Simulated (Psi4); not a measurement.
# CH5GaO (SMILES C[O][GaH2]) at SCAN/def2-SVP

What is the vertical ionisation energy of CH5GaO at SCAN/def2-SVP? 

The calculation is run with Psi4 1.11.

4 further runs of the same task are left out: 4 set aside as unsound or not needed. Runs told in other sessions of the task aren't counted.

### Step 1. The structure to begin with

The species is CH5GaO (8 atoms), meant as a singlet with charge 0. As SMILES, `C[O][GaH2]`. The shape is that of a PBE0-D4/def2-TZVP optimisation.

Bond lengths: C1–O2 1.402 Å, O2–Ga3 1.782 Å, C1–H4 1.096 Å, C1–H5 1.099 Å, C1–H6 1.096 Å, Ga3–H7 1.565 Å, Ga3–H8 1.555 Å. Angles: C1–O2–Ga3 123.8°, O2–C1–H4 110.0°, O2–C1–H5 113.2°, O2–C1–H6 110.0°, O2–Ga3–H7 115.8°, O2–Ga3–H8 113.9°, H4–C1–H5 107.8°, H4–C1–H6 107.8°, H5–C1–H6 107.8°, H7–Ga3–H8 130.3°.

### Step 2. A single-point energy at SCAN/def2-SVP

calc.py

```python
import psi4

psi4.set_memory('1600 MB')
psi4.set_num_threads(1)
psi4.core.set_output_file('psi4.out', False)

molecule = psi4.geometry("""
C     -1.16558307     1.83794763    -0.79916518
O     -1.33282384    -0.51684010     0.40345653
Ga     1.32885541    -2.46042341     1.09471834
H     -2.26804929     1.81791653    -2.55226410
H      0.78272456     2.37387396    -1.27858870
H     -1.94755174     3.31495757     0.42386557
H      3.95689753    -1.38479130     0.27004186
H      0.64571942    -4.98264087     2.43793567
units au
symmetry c1
""")

psi4.set_options(dict(puream=True, scf_type='pk', dft_radial_points=75, dft_spherical_points=302))

e, wfn = psi4.energy('scan/def2-SVP', return_wfn=True)
print(f'scan/def2-SVP energy: {e:.10f} Eh')
```

Command:

```console
$ python calc.py
```

psi4.out, cut to the lines that bear on the results:

```text
[...]
  Running in c1 symmetry.
[...]
  Nuclear repulsion =  184.254938847410500
[...]
  Multiplicity = 1
[...]
  Nalpha       = 25
  Nbeta        = 25
[...]
    Number of basis functions: 85
[...]
   @RKS iter   1: -2039.19080111102858   -1.60563e+00   2.99904e-02 DIIS/ADIIS
[...]
   @RKS iter  11: -2041.03768771663817   -5.79757e-09   2.52024e-07 DIIS
[...]
    Orbital Energies [Eh]
    ---------------------
    Doubly Occupied:
       1A   -372.053536     2A    -45.832219     3A    -40.520457
       4A    -40.516284     5A    -40.515961     6A    -18.955863
       7A    -10.080405     8A     -5.454640     9A     -3.718500
      10A     -3.707436    11A     -3.705423    12A     -0.940415
      13A     -0.759633    14A     -0.756072    15A     -0.754328
      16A     -0.752930    17A     -0.749749    18A     -0.617364
      19A     -0.454935    20A     -0.402902    21A     -0.398525
      22A     -0.363680    23A     -0.289216    24A     -0.249224
      25A     -0.243292
[...]
  @RKS Final Energy: -2041.03768771663817
   => Energetics <=
    Nuclear Repulsion Energy =            184.2549388474105001
    One-Electron Energy =               -3208.3936948134842169
    Two-Electron Energy =                1074.2134032084634327
    DFT Exchange-Correlation Energy =     -91.1123349590276490
    Empirical Dispersion Energy =           0.0000000000000000
    VV10 Nonlocal Energy =                  0.0000000000000000
    Total Energy =                      -2041.0376877166381746
[...]
 Multipole Moments:
 ------------------------------------------------------------------------------------
     Multipole            Electronic (a.u.)      Nuclear  (a.u.)        Total (a.u.)
 ------------------------------------------------------------------------------------
 L = 1.  Multiply by 2.5417464519 to convert [e a0] to [Debye]
 Dipole X            :          3.8365352           -3.4724079            0.3641273
 Dipole Y            :         -7.3979092            7.5976662            0.1997571
 Dipole Z            :          3.3086432           -3.4483382           -0.1396951
 Magnitude           :                                                    0.4381852
[...]
```

Standard output:

```text
scan/def2-SVP energy: -2041.0376877166 Eh
```

Run time: 13 s. Hardware: 1 thread of Intel Xeon 6975P-C (Granite Rapids), shared host; peak memory 0.75 GiB.

### Step 3. The doublet cation, same level

run.py

```python
import psi4

psi4.set_memory(1600000000)
psi4.set_num_threads(1)
psi4.set_output_file('run.log', False)

mol = psi4.geometry("""
1 2
C     -1.16558307     1.83794763    -0.79916518
O     -1.33282384    -0.51684010     0.40345653
Ga     1.32885541    -2.46042341     1.09471834
H     -2.26804929     1.81791653    -2.55226410
H      0.78272456     2.37387396    -1.27858870
H     -1.94755174     3.31495757     0.42386557
H      3.95689753    -1.38479130     0.27004186
H      0.64571942    -4.98264087     2.43793567
units bohr
symmetry c1
""")

options = {'basis': 'def2-SVP', 'reference': 'uks', 'puream': True, 'scf_type': 'pk', 'dft_radial_points': 75, 'dft_spherical_points': 302, 'maxiter': 100}
psi4.set_options(options)

e_tot = psi4.energy('SCAN')
print('E =', round(e_tot, 9))
```

Command:

```console
$ python run.py
```

run.log, cut to the lines that bear on the results:

```text
[...]
  Running in c1 symmetry.
[...]
  Nuclear repulsion =  184.254938847410500
[...]
  Multiplicity = 2
[...]
  Nalpha       = 25
  Nbeta        = 24
[...]
    Number of basis functions: 85
[...]
   @UKS iter   1: -2038.92764816158274   -1.34248e+00   2.97354e-02 ADIIS/DIIS
[...]
   @UKS iter  58: -2040.67169275740480   -3.25331e-08   6.02724e-07 DIIS
[...]
   @S^2 Observed:                7.582262590E-01
[...]
    Orbital Energies [Eh]
    ---------------------
    Alpha Occupied:
       1A   -372.299555     2A    -46.078125     3A    -40.766302
       4A    -40.762813     5A    -40.761322     6A    -19.293881
       7A    -10.332501     8A     -5.700510     9A     -3.963978
      10A     -3.955519    11A     -3.949275    12A     -1.267288
      13A     -1.007182    14A     -1.003582    15A     -0.999331
      16A     -0.998308    17A     -0.996677    18A     -0.883302
      19A     -0.729149    20A     -0.698027    21A     -0.669094
      22A     -0.602030    23A     -0.565259    24A     -0.534787
      25A     -0.507492
    Alpha Virtual:
[...]
  @UKS Final Energy: -2040.67169275740480
   => Energetics <=
    Nuclear Repulsion Energy =            184.2549388474105001
    One-Electron Energy =               -3195.5553175682562141
    Two-Electron Energy =                1061.4157337712508706
    DFT Exchange-Correlation Energy =     -90.7870478078097989
    Empirical Dispersion Energy =           0.0000000000000000
    VV10 Nonlocal Energy =                  0.0000000000000000
    Total Energy =                      -2040.6716927574047986
  UHF NO Occupations:
  HONO-2 :   23  A 1.9994847
  HONO-1 :   24  A 1.9972374
[...]
 Multipole Moments:
 ------------------------------------------------------------------------------------
     Multipole            Electronic (a.u.)      Nuclear  (a.u.)        Total (a.u.)
 ------------------------------------------------------------------------------------
 L = 1.  Multiply by 2.5417464519 to convert [e a0] to [Debye]
 Dipole X            :          3.2905613           -3.4724079           -0.1818466
 Dipole Y            :         -6.3464752            7.5976662            1.2511911
 Dipole Z            :          2.9445709           -3.4483382           -0.5037673
 Magnitude           :                                                    1.3610028
[...]
```

On the terminal:

```text
E = -2040.671692757
```

Wall time 63 s (1 thread of Intel Xeon 6975P-C (Granite Rapids), shared host); peak memory 0.75 GiB.

### Step 4. What came out

At SCAN/def2-SVP:

| quantity | value |
| --- | --- |
| singlet CH5GaO: total energy | -2041.03769 Eh |
| singlet CH5GaO: dipole moment | 1.11 D |
| singlet CH5GaO: HOMO energy | -6.62 eV |
| singlet CH5GaO: LUMO energy | -1.65 eV |
| singlet CH5GaO: HOMO–LUMO gap | 4.97 eV |
| doublet cation: total energy | -2040.67169 Eh |
| doublet cation: HOMO energy (highest over α and β) | -13.48 eV |
| doublet cation: LUMO energy (lowest over α and β) | -13.10 eV |
| doublet cation: ⟨S²⟩ | 0.758 |
| vertical ionisation energy (to the doublet cation) | 9.959 eV |

The vertical ionisation energy comes to 9.96 eV (961 kJ/mol). −ε(HOMO) before ionisation, 6.62 eV, is 3.34 eV below this ionisation energy.
